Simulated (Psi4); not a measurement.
# NaBr (SMILES [Na][Br]) at CCSD/6-31G (sweep point 3), part 2 of 2

Psi4 1.11.

## Step 3: The doublet cation

calc.py

```python
import psi4

psi4.set_memory('1600 MB')
psi4.set_num_threads(1)
psi4.core.set_output_file('run.log', False)

molecule = psi4.geometry("""
1 2
Na     1.067110    -0.379380     0.537360
Br    -1.067110     0.379380    -0.537360
symmetry c1
""")

options = {'basis': '6-31G', 'reference': 'uhf', 'puream': True, 'scf_type': 'pk', 'num_frozen_docc': 10, 'maxiter': 100}
psi4.set_options(options)

energy_value = psi4.energy("ccsd")
print(f'ccsd energy: {energy_value:.10f} Eh')
```

The run is started by

```bash
$ python calc.py
```

run.log:

```text
=> Loading Basis Set <=

    Name: 6-31G
    Role: ORBITAL
    Keyword: BASIS

         ---------------------------------------------------------
                                   SCF
                              UHF Reference
                        1 Threads,   1525 MiB Core
         ---------------------------------------------------------

  ==> Geometry <==

    Molecular point group: c1
    Full point group: C_inf_v

    Geometry (in Angstrom), charge = 1, multiplicity = 2:

       Center              X                  Y                   Z               Mass
    ------------   -----------------  -----------------  -----------------  -----------------
         NA           0.000000000000     0.000000000000     1.941528489163    22.989769282000
         BR          -0.000000000000    -0.000000000000    -0.565588345848    78.918337600000

  Running in c1 symmetry.

  Rotational constants: A = ************  B =      0.15064  C =      0.15064 [cm^-1]
  Rotational constants: A = ************  B =   4516.10724  C =   4516.10724 [MHz]
  Nuclear repulsion =   81.261959260460401

  Charge       = 1
  Multiplicity = 2
  Electrons    = 45
  Nalpha       = 23
  Nbeta        = 22

  ==> Algorithm <==

  SCF Algorithm Type is PK.
  DIIS enabled.
  MOM disabled.
  Fractional occupation disabled.
  Guess Type is SAD.
  Energy threshold   = 1.00e-08
  Density threshold  = 1.00e-08
  Integral threshold = 1.00e-12

  ==> Primary Basis <==

  Basis Set: 6-31G
    Blend: 6-31G
    Number of shells: 18
    Number of basis functions: 40
    Number of Cartesian functions: 42
    Spherical Harmonics?: true
    Max angular momentum: 2

  ==> Integral Setup <==

  Using in-core PK algorithm.
   Calculation information:
      Number of atoms:                   2
      Number of AO shells:              18
      Number of primitives:             68
      Number of atomic orbitals:        42
      Number of basis functions:        40

      Integral cutoff                 1.00e-12
      Number of threads:                 1

  Performing in-core PK
  Using 673220 doubles for integral storage.
  We computed 13529 shell quartets total.
  Whereas there are 14706 unique shell quartets.

  ==> DiskJK: Disk-Based J/K Matrices <==

    J tasked:                  Yes
    K tasked:                  Yes
    wK tasked:                  No
    Memory [MiB]:             1144
    Schwarz Cutoff:          1E-12

  Minimum eigenvalue in the overlap matrix is 4.9050716943E-02.
  Reciprocal condition number of the overlap matrix is 1.5635989360E-02.
    Using symmetric orthogonalization.

  ==> Pre-Iterations <==

  SCF Guess: Superposition of Atomic Densities via on-the-fly atomic UHF (no occupation information).

   -------------------------
    Irrep   Nso     Nmo
   -------------------------
     A         40      40
   -------------------------
    Total      40      40
   -------------------------

  ==> Iterations <==

                        Total Energy        Delta E     RMS |[F,P]|

   @UHF iter SAD: -2731.88814422523637   -2.73189e+03   0.00000e+00
   @UHF iter   1: -2733.56980741811685   -1.68166e+00   2.52455e-02 DIIS/ADIIS
   @UHF iter   2: -2733.66902152930697   -9.92141e-02   1.08455e-02 DIIS/ADIIS
   @UHF iter   3: -2733.68846047409625   -1.94389e-02   4.30738e-04 DIIS/ADIIS
   @UHF iter   4: -2733.68852945880144   -6.89847e-05   4.57906e-05 DIIS
   @UHF iter   5: -2733.68853596289136   -6.50409e-06   9.74171e-06 DIIS
   @UHF iter   6: -2733.68853624634676   -2.83455e-07   2.22763e-06 DIIS
   @UHF iter   7: -2733.68853626291229   -1.65655e-08   2.29498e-07 DIIS
   @UHF iter   8: -2733.68853626309556   -1.83263e-10   3.75859e-08 DIIS
   @UHF iter   9: -2733.68853626309965   -4.09273e-12   8.66196e-09 DIIS
  Energy and wave function converged.

  ==> Post-Iterations <==

   @Spin Contamination Metric:   8.720698220E-04
   @S^2 Expected:                7.500000000E-01
   @S^2 Observed:                7.508720698E-01
   @S   Expected:                5.000000000E-01
   @S   Observed:                5.000000000E-01

    Orbital Energies [Eh]
    ---------------------

    Alpha Occupied:

       1A   -490.205599     2A    -65.382330     3A    -58.746233
       4A    -58.738772     5A    -58.738423     6A    -40.752514
       7A    -10.059193     8A     -7.683578     9A     -7.661466
      10A     -7.659266    11A     -3.393976    12A     -3.389473
      13A     -3.387666    14A     -3.372553    15A     -3.372541
      16A     -3.065020    17A     -1.789591    18A     -1.786528
      19A     -1.786088    20A     -1.251574    21A     -0.711867
      22A     -0.671156    23A     -0.654474

    Alpha Virtual:

      24A     -0.159515    25A     -0.101529    26A     -0.097669
      27A     -0.079231    28A     -0.001317    29A      0.024217
      30A      0.027719    31A      0.077030    32A      0.285585
      33A      0.297209    34A      0.317713    35A      0.409229
      36A      4.163899    37A      4.170230    38A      4.172326
      39A      4.199225    40A      4.205227

    Beta Occupied:

       1A   -490.201255     2A    -65.379685     3A    -58.737231
       4A    -58.736902     5A    -58.734040     6A    -40.752549
       7A    -10.050090     8A     -7.657763     9A     -7.655559
      10A     -7.654789    11A     -3.382905    12A     -3.380699
      13A     -3.378892    14A     -3.370848    15A     -3.370794
      16A     -3.065113    17A     -1.789659    18A     -1.786376
      19A     -1.786151    20A     -1.143156    21A     -0.641482
      22A     -0.624613

    Beta Virtual:

      23A     -0.252258    24A     -0.158667    25A     -0.097373
      26A     -0.094700    27A     -0.076820    28A     -0.000964
      29A      0.026291    30A      0.027533    31A      0.079796
      32A      0.311976    33A      0.325945    34A      0.350383
      35A      0.421434    36A      4.205164    37A      4.205296
      38A      4.207370    39A      4.207475    40A      4.212215

    Final Occupation by Irrep:
              A
    DOCC [    22 ]
    SOCC [     1 ]
    NA   [    23 ]
    NB   [    22 ]

  @UHF Final Energy: -2733.68853626309965

   => Energetics <=

    Nuclear Repulsion Energy =             81.2619592604604009
    One-Electron Energy =               -3962.3605603988326038
    Two-Electron Energy =                1147.4100648752726102
    Total Energy =                      -2733.6885362630991949

  UHF NO Occupations:
  HONO-2 :   21  A 1.9998708
  HONO-1 :   22  A 1.9997995
  HONO-0 :   23  A 1.0000000
  LUNO+0 :   24  A 0.0002005
  LUNO+1 :   25  A 0.0001292
  LUNO+2 :   26  A 0.0001048
  LUNO+3 :   27  A 0.0000005

Computation Completed

Properties will be evaluated at   0.000000,   0.000000,   0.000000 [a0]

Properties computed using the SCF density matrix

 Multipole Moments:

 ------------------------------------------------------------------------------------
     Multipole            Electronic (a.u.)      Nuclear  (a.u.)        Total (a.u.)
 ------------------------------------------------------------------------------------

 L = 1.  Multiply by 2.5417464519 to convert [e a0] to [Debye]
 Dipole X            :         -0.0000000            0.0000000           -0.0000000
 Dipole Y            :          0.0000000            0.0000000            0.0000000
 Dipole Z            :          0.4311604            2.9502806            3.3814411
 Magnitude           :                                                    3.3814411

 ------------------------------------------------------------------------------------

	total time  =          2 seconds =       0.03 minutes
 MINTS: Wrapper to libmints.

   Calculation information:
      Number of threads:                 1
      Number of atoms:                   2
      Number of AO shells:              18
      Number of SO shells:              18
      Number of primitives:             68
      Number of atomic orbitals:        42
      Number of basis functions:        40

      Number of irreps:                  1
      Integral cutoff                 1.00e-12
      Number of functions per irrep: [  40 ]

 OEINTS: Overlap, kinetic, potential, dipole, and quadrupole integrals
         stored in file 35.

      Computing two-electron integrals...done
      Computed 72789 non-zero two-electron integrals.
        Stored in file 33.

	Wfn Parameters:
	--------------------
	Wavefunction         = CCSD
	Number of irreps     = 1
	Number of MOs        = 40
	Number of active MOs = 30
	AO-Basis             = NONE
	Semicanonical        = false
	Reference            = UHF
	Print Level          = 1

	IRREP	# MOs	# FZDC	# DOCC	# SOCC	# VIRT	# FZVR
	-----	-----	------	------	------	------	------
	 A	   40	    10	    12	    1	    17	    0
	Transforming integrals...
	IWL integrals will be deleted.
	(OO|OO)...
	Presorting SO-basis two-electron integrals.
	Sorting File: SO Ints (nn|nn) nbuckets = 1
	Constructing frozen core operators
	Starting AA/AB first half-transformation.
	Sorting AA/AB half-transformed integrals.
	Starting BB first half-transformation.
	Sorting BB half-transformed integrals.
	First half integral transformation complete.
	Starting AA second half-transformation.
	Starting AB second half-transformation.
	Starting BB second half-transformation.
	Two-electron integral transformation complete.
	(OO|OV)...
	Starting AA second half-transformation.
	Starting AB second half-transformation.
	Starting BB second half-transformation.
	Two-electron integral transformation complete.
	(OO|VV)...
	Starting AA second half-transformation.
	Starting AB second half-transformation.
	Starting BB second half-transformation.
	Two-electron integral transformation complete.
	(OV|OO)...
	Starting AA/AB first half-transformation.
	Sorting AA/AB half-transformed integrals.
	Starting BB first half-transformation.
	Sorting BB half-transformed integrals.
	First half integral transformation complete.
	Starting AA second half-transformation.
	Starting AB second half-transformation.
	Starting BB second half-transformation.
	Two-electron integral transformation complete.
	(OV|OV)...
	Starting AA second half-transformation.
	Starting AB second half-transformation.
	Starting BB second half-transformation.
	Two-electron integral transformation complete.
	(OV|VV)...
	Starting AA second half-transformation.
	Starting AB second half-transformation.
	Starting BB second half-transformation.
	Two-electron integral transformation complete.
	(VV|OO)...
	Starting AA/AB first half-transformation.
	Sorting AA/AB half-transformed integrals.
	Starting BB first half-transformation.
	Sorting BB half-transformed integrals.
	First half integral transformation complete.
	Starting AA second half-transformation.
	Starting AB second half-transformation.
	Starting BB second half-transformation.
	Two-electron integral transformation complete.
	(VV|OV)...
	Starting AA second half-transformation.
	Starting AB second half-transformation.
	Starting BB second half-transformation.
	Two-electron integral transformation complete.
	(VV|VV)...
	Starting AA second half-transformation.
	Starting AB second half-transformation.
	Starting BB second half-transformation.
	Two-electron integral transformation complete.
	Frozen core energy     =  -2580.03787693794811

	Size of irrep 0 of <AB|CD> integrals:      0.018 (MW) /      0.148 (MB)
	Total:                                     0.018 (MW) /      0.148 (MB)

	Size of irrep 0 of <ab|cd> integrals:      0.023 (MW) /      0.187 (MB)
	Total:                                     0.023 (MW) /      0.187 (MB)

	Size of irrep 0 of <Ab|Cd> integrals:      0.094 (MW) /      0.749 (MB)
	Total:                                     0.094 (MW) /      0.749 (MB)

	Size of irrep 0 of <IA|BC> integrals:      0.064 (MW) /      0.511 (MB)
	Total:                                     0.064 (MW) /      0.511 (MB)

	Size of irrep 0 of <ia|bc> integrals:      0.070 (MW) /      0.560 (MB)
	Total:                                     0.070 (MW) /      0.560 (MB)

	Size of irrep 0 of <Ia|Bc> integrals:      0.072 (MW) /      0.573 (MB)
	Total:                                     0.072 (MW) /      0.573 (MB)

	Size of irrep 0 of <iA|bC> integrals:      0.062 (MW) /      0.499 (MB)
	Total:                                     0.062 (MW) /      0.499 (MB)

	Size of irrep 0 of tIjAb amplitudes:       0.048 (MW) /      0.382 (MB)
	Total:                                     0.048 (MW) /      0.382 (MB)

	Nuclear Rep. energy          =     81.26195926046040
	SCF energy                   =  -2733.68853626309965
	One-electron energy          =   -413.47204557440273
	Two-electron (AA) energy     =     42.41370184770022
	Two-electron (BB) energy     =     37.54659137181656
	Two-electron (AB) energy     =     98.59913376928307
	Two-electron energy          =    178.55942698879986
	Reference energy             =  -2733.68853626309055

	total time  =          0 seconds =       0.00 minutes
            **************************
            *                        *
            *        CCENERGY        *
            *                        *
            **************************

    Nuclear Rep. energy (wfn)     =   81.261959260460401
    SCF energy          (wfn)     = -2733.688536263099650
    Reference energy    (file100) = -2733.688536263090555

    Input parameters:
    -----------------
    Wave function   =     CCSD
    Reference wfn   =     UHF
    Brueckner       =     No
    Memory (Mbytes) =     1600.0
    Maxiter         =    100
    R_Convergence   =     1.0e-07
    E_Convergence   =     1.0e-06
    Restart         =     Yes
    DIIS            =     Yes
    AO Basis        =     NONE
    ABCD            =     NEW
    Cache Level     =     2
    Cache Type      =     LRU
    Print Level     =     1
    Num. of threads =     1
    # Amps to Print =     10
    Print MP2 Amps? =     No
    Analyze T2 Amps =     No
    Print Pair Ener =     No
    Local CC        =     No
    SCS-MP2         =     False
    SCSN-MP2        =     False
    SCS-CCSD        =     False

MP2 correlation energy -0.1535752796556580
                Solving CC Amplitude Equations
                ------------------------------
  Iter             Energy              RMS        T1Diag      D1Diag    New D1Diag    D2Diag
  ----     ---------------------    ---------   ----------  ----------  ----------   --------
     0        -0.153575279655658    0.000e+00    0.000000    0.000000    0.000000    0.000000
     1        -0.148421666636191    2.572e-02    0.003360    0.000000    0.000000    0.000000
     2        -0.150816999035100    7.967e-03    0.004237    0.000000    0.000000    0.000000
     3        -0.150687582253550    2.914e-03    0.004703    0.000000    0.000000    0.000000
     4        -0.150661738325996    1.144e-03    0.004753    0.000000    0.000000    0.000000
     5        -0.150691059445724    4.364e-04    0.004757    0.000000    0.000000    0.000000
     6        -0.150691971323118    1.529e-04    0.004752    0.000000    0.000000    0.000000
     7        -0.150689742469345    5.368e-05    0.004750    0.000000    0.000000    0.000000
     8        -0.150690279798582    1.903e-05    0.004750    0.000000    0.000000    0.000000
     9        -0.150690109382662    7.368e-06    0.004750    0.000000    0.000000    0.000000
    10        -0.150690276208464    2.321e-06    0.004750    0.000000    0.000000    0.000000
    11        -0.150690242251618    6.679e-07    0.004750    0.000000    0.000000    0.000000
    12        -0.150690240473725    1.610e-07    0.004750    0.000000    0.000000    0.000000
    13        -0.150690241409779    6.272e-08    0.004750    0.000000    0.000000    0.000000

    Iterations converged.

    Largest TIA Amplitudes:
             11   0         0.0080324787
             10   8         0.0070098307
             12   2         0.0063898564
             10   1         0.0059108159
             12  10         0.0057088354
             11   7         0.0055603421
             11   9         0.0037238022
             11   4         0.0036615412
             11  11         0.0024155353
              3  15         0.0019039049

    Largest Tia Amplitudes:
             10   1         0.0080005905
             11   2         0.0064343045
             10   8         0.0053460121
             11  10         0.0051636176
             10   9         0.0037520894
             10   5         0.0035273941
              9   4         0.0022063133
              2  15        -0.0019254158
              1  13         0.0019244595
              3  14         0.0019135753

    Largest TIJAB Amplitudes:
     12  10  10   8        -0.0170421895
      4   3  16  15         0.0125476671
     12  11  11  10         0.0121013279
     11  10  11   8        -0.0120914166
      2   0  14  12        -0.0119003569
      1   0  13  12         0.0118975753
      2   1  14  13         0.0105395224
      3   1  15  13        -0.0105225084
      3   2  15  14         0.0105224060
      4   1  16  13         0.0104559108

    Largest Tijab Amplitudes:
     11  10  12  10         0.0116799212
      4   3  17  14         0.0106326095
      3   1  14  13        -0.0104916847
      3   2  15  14        -0.0104912747
      2   1  15  13         0.0104902221
      2   0  16  15         0.0104727999
     11  10  10   9        -0.0102878638
      4   0  17  16        -0.0097735689
      1   0  16  13        -0.0095177342
      4   1  17  13         0.0091714706

    Largest TIjAb Amplitudes:
     12  11  10  10        -0.0342469475
     10  11   8  10        -0.0234666863
     11  10   9   9        -0.0198533809
      9   9   8   0         0.0188547403
     11  10  11  12        -0.0186329836
     11  11  11  10        -0.0169871190
      1   1  13  13        -0.0165773171
      2   2  14  15        -0.0165754574
      3   3  15  14        -0.0165507737
     12  10  10  12        -0.0161686221

    SCF energy       (wfn)                    = -2733.688536263099650
    Reference energy (file100)                = -2733.688536263090555

    Opposite-spin MP2 correlation energy      =   -0.101790308689214
    Same-spin MP2 correlation energy          =   -0.051784970966444
    Singles MP2 correlation energy            =   -0.000000000000000
    MP2 correlation energy                    =   -0.153575279655658
      * MP2 total energy                      = -2733.842111542746352

    Opposite-spin CCSD correlation energy     =   -0.102817440666759
    Same-spin CCSD correlation energy         =   -0.047872800743020
    Singles CCSD correlation energy           =    0.000000000000000
    CCSD correlation energy                   =   -0.150690241409779
      * CCSD total energy                     = -2733.839226504500402
```

On the terminal:

```text
ccsd energy: -2733.8392265045 Eh
```

Run time: 4.8 s. Hardware: 1 thread of Intel Xeon at 2.70GHz, shared host; peak memory 0.21 GiB.

## Step 4: Summary of results

The summary covers parts 1 to 2.

At CCSD/6-31G (sweep point 3), 10 core orbitals frozen:

| quantity | value |
| --- | --- |
| singlet NaBr: total energy | -2734.14068 Eh |
| singlet NaBr: HOMO energy (Hartree–Fock orbitals) | -8.92 eV |
| singlet NaBr: LUMO energy (Hartree–Fock orbitals) | -0.56 eV |
| singlet NaBr: HOMO–LUMO gap (Hartree–Fock orbitals) | 8.36 eV |
| singlet NaBr: correlation energy (10 core orbitals frozen) | -166.2 mEh |
| singlet NaBr: T1 diagnostic | 0.008 |
| doublet cation: total energy | -2733.83923 Eh |
| doublet cation: HOMO energy (Hartree–Fock orbitals) (highest over α and β) | -17.00 eV |
| doublet cation: LUMO energy (Hartree–Fock orbitals) (lowest over α and β) | -6.86 eV |
| doublet cation: correlation energy (10 core orbitals frozen) | -150.7 mEh |
| doublet cation: ⟨S²⟩ of the reference determinant | 0.751 |
| doublet cation: T1 diagnostic | 0.005 |
| vertical ionisation energy (to the doublet cation) | 8.203 eV |

**Reading.** Removing an electron at fixed nuclei costs 8.20 eV (189 kcal/mol).
